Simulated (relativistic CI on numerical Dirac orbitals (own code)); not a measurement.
**At X (At⁹⁺): levels and lines**

The task is the spectrum of At⁹⁺: levels, purity of their labels, lifetimes and lines; further runs change one setting each.

Method: Dirac-Coulomb-Breit CI, KLI orbitals optimised for each configuration, model QED (radiative potential, 1s self-energy scaled to tabulated hydrogen-like ionisation energies). Code: relativistic CI on numerical Dirac orbitals (own code) version 4.

## Step 1: What is computed

```
ion                       : At⁹⁺ (At X)
nuclear charge            : 85
electrons                 : 76
isotope                   : A = 210
first configuration typed : [Xe] 4f14 5d8
```

Outer shells as boxes (Hund's rule):

first configuration typed
```
[Xe] core
4f [↑↓][↑↓][↑↓][↑↓][↑↓][↑↓][↑↓]
5d [↑↓][↑↓][↑↓][↑ ][↑ ]
```

## Step 2: CI with the chosen configurations

Input settings:

```ini
atom At  Z=85  charge=9  electrons=76
nucleus A=210  rms_radius_fm=5.5391
hamiltonian dirac-coulomb  breit=on  qed=on  c_scale=1
orbitals kli  potential=per-configuration
slater_scale 1
correlation none
mixing on
configurations
  [Xe] 4f14 5d8
  [Xe] 4f14 5d7 6s
  [Xe] 4f14 5d7 5f
  [Kr] 4d10 4f14 5s2 5p5 5d9
  [Xe] 4f14 5d7 6p
  [Xe] 4f14 5d7 5g
  [Xe] 4f14 5d6 6s 6p
  [Xe] 4f14 5d6 5f 6s
  [Xe] 4f14 5d7 6d
  [Kr] 4d10 4f14 5s 5p6 5d9
  [Kr] 4d10 4f14 5s2 5p5 5d8 5f
  [Xe] 4f14 5d7 7s
  [Xe] 4f14 5d7 7p
  [Xe] 4f14 5d7 6f
  [Xe] 4f14 5d7 7d
  [Kr] 4d10 4f14 5s2 5p5 5d8 5g
  [Kr] 4d10 4f14 5s2 5p5 5d8 6s
  [Xe] 4f14 5d7 8s
  [Xe] 4f14 5d7 8p
  [Xe] 4f14 5d6 5g 6p
  [Xe] 4f14 5d7 6g
  [Kr] 4d10 4f14 5s 5p6 5d8 5f
  [Kr] 4d10 4f14 5p6 5d10
  [Kr] 4d10 4f14 5s2 5p5 5d8 6p
  [Kr] 4d10 4f14 5p6 5d9 5f
  [Xe] 4f14 5d6 6s2
  [Xe] 4f14 5d5 5f 6s2
  [Xe] 4f14 5d5 6s2 6p
  [Xe] 4f14 5d5 5g 6s2
  [Xe] 4f14 5d5 6s2 6d
end
```

Run with:

```
> python run_levels.py task.json out
```

The settings of every run stand in task.json; they run in order.

From the run's result record (rounded, not every field):

```text
{
  "status": "converged",
  "levels [i, E_cm, J2, conf, term, w_term, jj, w_jj, g, tau_s]": [
    [0, 0, 8, "5s2 5p6 5d8", "3F", 0.9192, "5d5/2^4", 0.956, 1.231, "-"],
    [1, 12870.461, 4, "5s2 5p6 5d8", "1D", 0.4888, "5d5/2^4", 0.9733, 1.132, 117.8],
    [2, 32088.875, 6, "5s2 5p6 5d8", "3F", 0.9921, "5d3/2^3 5d5/2^5", 0.9921, 1.083, 0.001217],
    [3, 37300.336, 0, "5s2 5p6 5d8", "3P", 0.7313, "5d5/2^4", 0.8757, "-", 0.9699],
    [4, 44218.332, 4, "5s2 5p6 5d8", "3P", 0.5091, "5d3/2^3 5d5/2^5", 0.923, 1.118, 0.002127],
    [5, 50781.298, 2, "5s2 5p6 5d8", "3P", 0.9902, "5d3/2^3 5d5/2^5", 0.9902, 1.5, 0.002091],
    [6, 54232.904, 8, "5s2 5p6 5d8", "1G", 0.9186, "5d3/2^3 5d5/2^5", 0.9557, 1.017, 0.002631],
    [7, 75005.091, 4, "5s2 5p6 5d8", "3F", 0.4367, "5d3/2^2 5d5/2^6", 0.9341, 0.9139, 0.0006122],
    [8, 116016.14, 0, "5s2 5p6 5d8", "1S", 0.7345, "5d3/2^2 5d5/2^6", 0.8765, "-", 0.0002434],
    [9, 304652.37, 10, "5s2 5p6 5d7 6s", "5F", 0.7798, "5d5/2^3 6s", 0.8916, 1.353, 4.119e-05],
    [10, 316774.36, 8, "5s2 5p6 5d7 6s", "5F", 0.3653, "5d5/2^3 6s", 0.8475, 1.216, 4.757e-06],
    [11, 326663.08, 4, "5s2 5p6 5d7 6s", "3P", 0.463, "5d5/2^3 6s", 0.9246, 1.454, 8.299e-06],
    [12, 329666.76, 6, "5s2 5p6 5d7 6s", "5F", 0.3369, "5d5/2^3 6s", 0.7321, 1.38, 1.512e-05],
    [13, 330331.92, 2, "5s2 5p6 5d7 6s", "3D", 0.3126, "5d5/2^3 6s", 0.8739, 0.8569, 5.838e-06],
    [14, 335718.15, 4, "5s2 5p6 5d7 6s", "5F", 0.3464, "5d5/2^3 6s", 0.6679, 1.148, 7.368e-06],
    [15, 339206.79, 8, "5s2 5p6 5d7 6s", "5F", 0.5753, "5d3/2^3 5d5/2^4 6s", 0.8228, 1.267, 4.779e-06],
    [16, 343086.2, 6, "5s2 5p6 5d7 6s", "5F", 0.4302, "5d3/2^3 5d5/2^4 6s", 0.8358, 1.326, 1.054e-05],
    [17, 351048.26, 2, "5s2 5p6 5d7 6s", "5F", 0.3537, "5d3/2^3 5d5/2^4 6s", 0.8781, 1.215, 1.542e-05],
    [18, 352181.25, 10, "5s2 5p6 5d7 6s", "3G", 0.4922, "5d3/2^3 5d5/2^4 6s", 0.8657, 1.183, 6.356e-06],
    [19, 354771.27, 6, "5s2 5p6 5d7 6s", "3F", 0.4533, "5d3/2^3 5d5/2^4 6s", 0.9493, 1.277, 3.4e-06],
    [20, 356954.69, 4, "5s2 5p6 5d7 6s", "3F", 0.3103, "5d3/2^3 5d5/2^4 6s", 0.8183, 1.121, 2.919e-06],
    [21, 357885.82, 8, "5s2 5p6 5d7 6s", "3H", 0.3315, "5d3/2^3 5d5/2^4 6s", 0.9657, 1.029, 3.783e-06],
    [22, 361871.59, 2, "5s2 5p6 5d7 6s", "3P", 0.296, "5d3/2^3 5d5/2^4 6s", 0.8338, 1.462, 3.079e-06],
    [23, 362678.31, 4, "5s2 5p6 5d7 6s", "3P", 0.5051, "5d3/2^3 5d5/2^4 6s", 0.6861, 1.351, 2.5e-06],
    [24, 363579.96, 12, "5s2 5p6 5d7 6s", "3H", 0.9966, "5d3/2^3 5d5/2^4 6s", 0.9966, 1.166, 5.334e-06],
    "... 375 more rows left out ..."
  ],
  "lines, the strongest and those to the lowest levels [upper, lower, type, S_au, A_per_s, branching]": [
    [10, 0, "E2", 4.273, 1.696e+05, 0.8068],
    [11, 0, "E2", 1.09, 9.082e+04, 0.7537],
    [12, 0, "E2", 0.9832, 6.125e+04, 0.926],
    [13, 1, "E2", 1.376, 1.656e+05, 0.9668],
    [15, 0, "E2", 2.751, 1.538e+05, 0.7349],
    [18, 0, "E2", 2.647, 1.46e+05, 0.9282],
    [19, 0, "E2", 1.632, 1.467e+05, 0.4988],
    [19, 2, "E2", 1.907, 1.067e+05, 0.3628],
    [20, 1, "E2", 1.719, 1.857e+05, 0.542],
    [20, 2, "E2", 1.058, 8.578e+04, 0.2504],
    [21, 2, "E2", 3.239, 1.48e+05, 0.5597],
    [22, 1, "E2", 1.201, 2.322e+05, 0.715],
    [23, 0, "E2", 1.885, 2.65e+05, 0.6624],
    [24, 0, "E2", 3.282, 1.796e+05, 0.9582],
    [26, 2, "E2", 1.706, 7.587e+04, 0.308],
    [28, 1, "E2", 1.777, 1.324e+05, 0.4922],
    [30, 1, "E2", 1.551, 1.725e+05, 0.5995],
    [31, 2, "E2", 1.768, 1.568e+05, 0.5852]
  ],
  "n_levels_all": 7996,
  "total_energy [Ha]": -22840.965178,
  "configurations [conf, odd, states, E_av_cm, breit_Ha, qed_Ha, corr_Ha]": [
    ["5s2 5p6 5d8", 0, 45, 48595.9, 28.14, 19.51, "-"],
    ["5s2 5p6 5d7 6s", 0, 240, 374357, 28.15, 19.51, "-"],
    ["5s2 5p6 5d7 5f", 1, 1680, 655628, 28.14, 19.51, "-"],
    ["5s2 5p5 5d9", 1, 60, 781565, 28.13, 19.51, "-"],
    ["5s2 5p6 5d7 6p", 1, 720, 544462, 28.15, 19.51, "-"],
    ["5s2 5p6 5d7 5g", 0, 2160, 988831, 28.14, 19.51, "-"],
    ["5s2 5p6 5d6 6s 6p", 1, 2520, 884288, 28.15, 19.52, "-"],
    ["5s2 5p6 5d6 5f 6s", 1, 5880, 997710, 28.14, 19.51, "-"],
    ["5s2 5p6 5d7 6d", 0, 1200, 756112, 28.14, 19.51, "-"],
    ["5s 5p6 5d9", 0, 20, 1.36857e+06, 28.13, 19.49, "-"],
    ["5s2 5p5 5d8 5f", 0, 3780, 1.38569e+06, 28.13, 19.51, "-"],
    ["5s2 5p6 5d7 7s", 0, 240, 835215, 28.14, 19.51, "-"],
    ["5s2 5p6 5d7 7p", 1, 720, 909418, 28.14, 19.51, "-"],
    ["5s2 5p6 5d7 6f", 1, 1680, 962975, 28.14, 19.51, "-"],
    "... 16 more rows left out ..."
  ],
  "radial 5s2 5p6 5d8 [Ha, bohr]": {"<r^-3>(5d)": 37.615, "<r^1>(5d)": 1.0443, "<r^2>(5d)": 1.2313, "<r^4>(5d)": 2.2435, "F2(5d,5d)": 0.46066, "F4(5d,5d)": 0.3137, "zeta(5d)": 0.062939},
  "radial 5s2 5p6 5d7 6s [Ha, bohr]": {"<r^-3>(5d)": 38.429, "<r^1>(5d)": 1.0372, "<r^2>(5d)": 1.2149, "<r^4>(5d)": 2.1861, "F2(5d,5d)": 0.46355, "F4(5d,5d)": 0.31581, "zeta(5d)": 0.064568, "<r^1>(6s)": 1.5911, "<r^2>(6s)": 2.8062, "<r^4>(6s)": 10.723, "G2(5d,6s)": 0.12502},
  "ionisation_energy [eV]": 169.38
}
```

Run time: 13 s. Hardware: 1 thread of Arm Neoverse V1, shared host.

The same levels in spectroscopic notation (° marks odd parity):

```
                    level  energy (cm⁻¹)  LS purity (%)  jj purity (%)  radiative lifetime (s)
                  5d8 3F4            0.0             92             96                       -
        5d8 [5d5/2^4] J=2        12870.5             49             97                 1.2e+02
                  5d8 3F3          32089             99             99                  0.0012
                  5d8 3P0          37300             73             88                    0.97
5d8 [5d3/2^3 5d5/2^5] J=2          44218             51             92                  0.0021
                  5d8 3P1          50781             99             99                  0.0021
                  5d8 1G4          54233             92             96                  0.0026
5d8 [5d3/2^2 5d5/2^6] J=2          75005             44             93                 0.00061
                  5d8 1S0         116016             73             88                 0.00024
               5d7 6s 5F5         304652             78             89                 4.1e-05
  5d7 6s [5d5/2^3 6s] J=4         316774             37             85                 4.8e-06
  5d7 6s [5d5/2^3 6s] J=2         326663             46             92                 8.3e-06
  5d7 6s [5d5/2^3 6s] J=3         329667             34             73                 1.5e-05
  5d7 6s [5d5/2^3 6s] J=1         330332             31             87                 5.8e-06
```

Where the configurations lie:

```
configuration  levels among the lowest 60  parity  lowest (cm⁻¹)  highest (cm⁻¹)
          5d8                           9    even            0.0          116016
       5d7 6s                          38    even         304652          444906
       5d7 6p                          13     odd         433227          480073
```

The strongest allowed lines among the lowest 400 of 7996 levels, ranked by gA:

```
                                  upper                      lower  wavelength (nm)   A (1/s)
                  5d7 5f 3F°3 + 1F° (x)                    5d8 3F3            14.76  3.09e+11
                 5d7 5f 3P°2 + 3D° (vi)  5d8 [5d3/2^3 5d5/2^5] J=2            15.07  2.07e+11
                  5d7 5f 3F°3 + 1F° (x)                    5d8 1G4            15.26  1.23e+11
            5d7 6p [5d5/2^3 6p3/2] J=4°                    5d8 3F4            19.87  4.89e+10
                 5d7 5f 3P°2 + 3D° (vi)                    5d8 3F3            14.80  8.44e+10
5d7 6p [5d3/2^3 5d5/2^4 6p3/2] J=4° (v)                    5d8 1G4            19.80  3.76e+10
                            5d7 6p 1F°3                    5d8 1G4            19.28  4.74e+10
                 5d7 5f 3P°2 + 3D° (vi)                    5d8 3P1            15.22  6.54e+10
             5d7 6d [5d5/2^3 6d5/2] J=7                5d7 6p 5G°6            49.89  2.15e+10
                      5d7 6p 3D°3 (iii)                    5d8 3F4            19.39  4.55e+10
```

## Step 3: Without the Breit term

Settings: those of step 2 with these lines changed.

```diff
@@ -2,3 +2,3 @@
 nucleus A=210  rms_radius_fm=5.5391
-hamiltonian dirac-coulomb  breit=on  qed=on  c_scale=1
+hamiltonian dirac-coulomb  breit=off  qed=on  c_scale=1
 orbitals kli  potential=per-configuration
```

Results of the run:

```text
{
  "status": "converged",
  "levels [i, E_cm, J2, conf, term, w_term, w_jj]": [
    [0, 0, 8, "5s2 5p6 5d8", "3F", 0.9181, 0.9568],
    [1, 12842.548, 4, "5s2 5p6 5d8", "1D", 0.4889, 0.9741],
    [2, 32712.241, 6, "5s2 5p6 5d8", "3F", 0.9921, 0.9921],
    [3, 37397.22, 0, "5s2 5p6 5d8", "3P", 0.7267, 0.8791],
    [4, 44871.988, 4, "5s2 5p6 5d8", "3P", 0.509, 0.9255],
    [5, 51386.867, 2, "5s2 5p6 5d8", "3P", 0.9902, 0.9902],
    [6, 54894.283, 8, "5s2 5p6 5d8", "1G", 0.9175, 0.9565],
    [7, 76260.594, 4, "5s2 5p6 5d8", "3F", 0.4409, 0.9361],
    [8, 117153.84, 0, "5s2 5p6 5d8", "1S", 0.7299, 0.8799],
    [9, 304015.03, 10, "5s2 5p6 5d7 6s", "5F", 0.7759, 0.8947],
    [10, 316181.56, 8, "5s2 5p6 5d7 6s", "5F", 0.3561, 0.8546],
    [11, 325963.95, 4, "5s2 5p6 5d7 6s", "3P", 0.466, 0.9274],
    [12, 329149.68, 6, "5s2 5p6 5d7 6s", "3D", 0.3436, 0.744],
    [13, 329683.29, 2, "5s2 5p6 5d7 6s", "3D", 0.3127, 0.8798],
    [14, 335262.77, 4, "5s2 5p6 5d7 6s", "5F", 0.3376, 0.6801],
    [15, 339161.01, 8, "5s2 5p6 5d7 6s", "5F", 0.5834, 0.8297],
    "... 384 more rows left out ..."
  ],
  "n_levels_all": 7996,
  "total_energy [Ha]": -22869.112182,
  "configurations [conf, odd, states, E_av_cm, breit_Ha, qed_Ha, corr_Ha]": [
    ["5s2 5p6 5d8", 0, 45, 49053.9, 28.14, 19.51, "-"],
    ["5s2 5p6 5d7 6s", 0, 240, 374469, 28.15, 19.51, "-"],
    ["5s2 5p6 5d7 5f", 1, 1680, 656843, 28.14, 19.51, "-"],
    ["5s2 5p5 5d9", 1, 60, 784631, 28.13, 19.51, "-"],
    ["5s2 5p6 5d7 6p", 1, 720, 544484, 28.15, 19.51, "-"],
    ["5s2 5p6 5d7 5g", 0, 2160, 989741, 28.14, 19.51, "-"],
    ["5s2 5p6 5d6 6s 6p", 1, 2520, 883950, 28.15, 19.52, "-"],
    ["5s2 5p6 5d6 5f 6s", 1, 5880, 998603, 28.14, 19.51, "-"],
    ["5s2 5p6 5d7 6d", 0, 1200, 756797, 28.14, 19.51, "-"],
    ["5s 5p6 5d9", 0, 20, 1.3714e+06, 28.13, 19.49, "-"],
    ["5s2 5p5 5d8 5f", 0, 3780, 1.38954e+06, 28.13, 19.51, "-"],
    ["5s2 5p6 5d7 7s", 0, 240, 835778, 28.14, 19.51, "-"],
    ["5s2 5p6 5d7 7p", 1, 720, 909918, 28.14, 19.51, "-"],
    ["5s2 5p6 5d7 6f", 1, 1680, 963942, 28.14, 19.51, "-"],
    "... 16 more rows left out ..."
  ],
  "ionisation_energy [eV]": 169.393
}
```

It took 9.7 s on 1 thread of Arm Neoverse V1, shared host.

How the levels moved (cm⁻¹, from the main run's lowest level): (levels that can't be paired are left out)

```
                    level  main run    shift
        5d8 [5d5/2^4] J=2   12870.5    -27.9
                  5d8 3F3     32089   +623.4
                  5d8 3P0     37300    +96.9
5d8 [5d3/2^3 5d5/2^5] J=2     44218   +653.7
                  5d8 3P1     50781   +605.6
                  5d8 1G4     54233   +661.4
5d8 [5d3/2^2 5d5/2^6] J=2     75005  +1255.5
                  5d8 1S0    116016  +1137.7
               5d7 6s 5F5    304652   -637.3
  5d7 6s [5d5/2^3 6s] J=4    316774   -592.8
  5d7 6s [5d5/2^3 6s] J=2    326663   -699.1
```

## Step 4: One common potential

Settings: those of step 3 with these lines changed.

```diff
@@ -2,4 +2,4 @@
 nucleus A=210  rms_radius_fm=5.5391
-hamiltonian dirac-coulomb  breit=off  qed=on  c_scale=1
-orbitals kli  potential=per-configuration
+hamiltonian dirac-coulomb  breit=on  qed=on  c_scale=1
+orbitals kli  potential=mean
 slater_scale 1
```

Results of the run:

```text
{
  "status": "converged",
  "levels [i, E_cm, J2, conf, term, w_term, w_jj]": [
    [0, 0, 8, "5s2 5p6 5d8", "3F", 0.9191, 0.9556],
    [1, 12866.23, 4, "5s2 5p6 5d8", "1D", 0.4889, 0.9728],
    [2, 32018.017, 6, "5s2 5p6 5d8", "3F", 0.992, 0.992],
    [3, 37260.053, 0, "5s2 5p6 5d8", "3P", 0.7309, 0.8754],
    [4, 44151.694, 4, "5s2 5p6 5d8", "3P", 0.5093, 0.9225],
    [5, 50726.535, 2, "5s2 5p6 5d8", "3P", 0.99, 0.99],
    [6, 54176.142, 8, "5s2 5p6 5d8", "1G", 0.9186, 0.9554],
    [7, 74859.578, 4, "5s2 5p6 5d8", "3F", 0.4363, 0.9338],
    [8, 115800.61, 0, "5s2 5p6 5d8", "1S", 0.7339, 0.8764],
    [9, 303927.02, 10, "5s2 5p6 5d7 6s", "5F", 0.7791, 0.8923],
    [10, 316117.14, 8, "5s2 5p6 5d7 6s", "5F", 0.3656, 0.8477],
    [11, 325921.01, 4, "5s2 5p6 5d7 6s", "3P", 0.4635, 0.925],
    [12, 328944.5, 6, "5s2 5p6 5d7 6s", "3D", 0.3383, 0.7349],
    [13, 329618, 2, "5s2 5p6 5d7 6s", "3D", 0.313, 0.8746],
    [14, 335035.9, 4, "5s2 5p6 5d7 6s", "5F", 0.3452, 0.6695],
    [15, 338636.92, 8, "5s2 5p6 5d7 6s", "5F", 0.5751, 0.8224],
    "... 384 more rows left out ..."
  ],
  "n_levels_all": 7996,
  "total_energy [Ha]": -22840.960863,
  "configurations [conf, odd, states, E_av_cm, breit_Ha, qed_Ha, corr_Ha]": [
    ["5s2 5p6 5d8", 0, 45, 48742.7, 28.15, 19.51, "-"],
    ["5s2 5p6 5d7 6s", 0, 240, 373718, 28.14, 19.51, "-"],
    ["5s2 5p6 5d7 5f", 1, 1680, 654649, 28.14, 19.51, "-"],
    ["5s2 5p5 5d9", 1, 60, 780636, 28.13, 19.51, "-"],
    ["5s2 5p6 5d7 6p", 1, 720, 544491, 28.14, 19.51, "-"],
    ["5s2 5p6 5d7 5g", 0, 2160, 990728, 28.14, 19.51, "-"],
    ["5s2 5p6 5d6 6s 6p", 1, 2520, 888880, 28.14, 19.51, "-"],
    ["5s2 5p6 5d6 5f 6s", 1, 5880, 999760, 28.14, 19.51, "-"],
    ["5s2 5p6 5d7 6d", 0, 1200, 757137, 28.14, 19.51, "-"],
    ["5s 5p6 5d9", 0, 20, 1.36788e+06, 28.13, 19.49, "-"],
    ["5s2 5p5 5d8 5f", 0, 3780, 1.38558e+06, 28.12, 19.51, "-"],
    ["5s2 5p6 5d7 7s", 0, 240, 836896, 28.14, 19.51, "-"],
    ["5s2 5p6 5d7 7p", 1, 720, 911246, 28.14, 19.51, "-"],
    ["5s2 5p6 5d7 6f", 1, 1680, 964497, 28.14, 19.51, "-"],
    "... 16 more rows left out ..."
  ]
}
```

It took 10 s on 1 thread of Arm Neoverse V1, shared host.

How the levels moved (cm⁻¹, from the main run's lowest level): (levels that can't be paired are left out)

```
                    level  main run   shift
        5d8 [5d5/2^4] J=2   12870.5    -4.2
                  5d8 3F3     32089   -70.9
                  5d8 3P0     37300   -40.3
5d8 [5d3/2^3 5d5/2^5] J=2     44218   -66.6
                  5d8 3P1     50781   -54.8
                  5d8 1G4     54233   -56.8
5d8 [5d3/2^2 5d5/2^6] J=2     75005  -145.5
                  5d8 1S0    116016  -215.5
               5d7 6s 5F5    304652  -725.4
  5d7 6s [5d5/2^3 6s] J=4    316774  -657.2
  5d7 6s [5d5/2^3 6s] J=2    326663  -742.1
```

## Step 5: The runs side by side

| run | time | mean size of shift, levels followed (cm⁻¹) | lowest level | ionisation energy (eV) |
| --- | --- | --- | --- | --- |
| main run | 13 s | 0 | 5d8 3F4 | 169.38 |
| without the Breit term | 9.7 s | 636 | 5d8 3F4 | 169.39 |
| one common potential | 10 s | 253 | 5d8 3F4 | - |

The tabulated theoretical ionisation energy (NIST) is 169 eV.

## Step 6: Results

| quantity | value |
| --- | --- |
| lowest level | 5d8 3F4 |
| first excitation | 5d8 [5d5/2^4] J=2, 12870.5 cm⁻¹ |
| lowest level of the other parity | 5d7 6p [5d5/2^3 6p1/2] J=4°, 433227 cm⁻¹ |
| levels in the model | 7996 |
| fastest E1 line (by rate) to the lowest level among the lowest 400 of 7996 levels | 19.87 nm, from 5d7 6p [5d5/2^3 6p3/2] J=4° |
| ionisation energy | 169.38 eV |
| ionisation energy, tabulated theoretical (NIST) | 169 eV |

What this shows: The lowest level is 5d8 3F4, 92 % pure in LS and 96 % in jj coupling; over the low levels the means are 62 and 89 %, so jj coupling describes them better. The ionisation energy agrees with the tabulated theoretical value within its uncertainty of 2.2 eV. Of the changes tried, the run «without the Breit term» moves the low levels most, by 636 cm⁻¹ on average. Lifetimes count radiative decay inside the model alone.
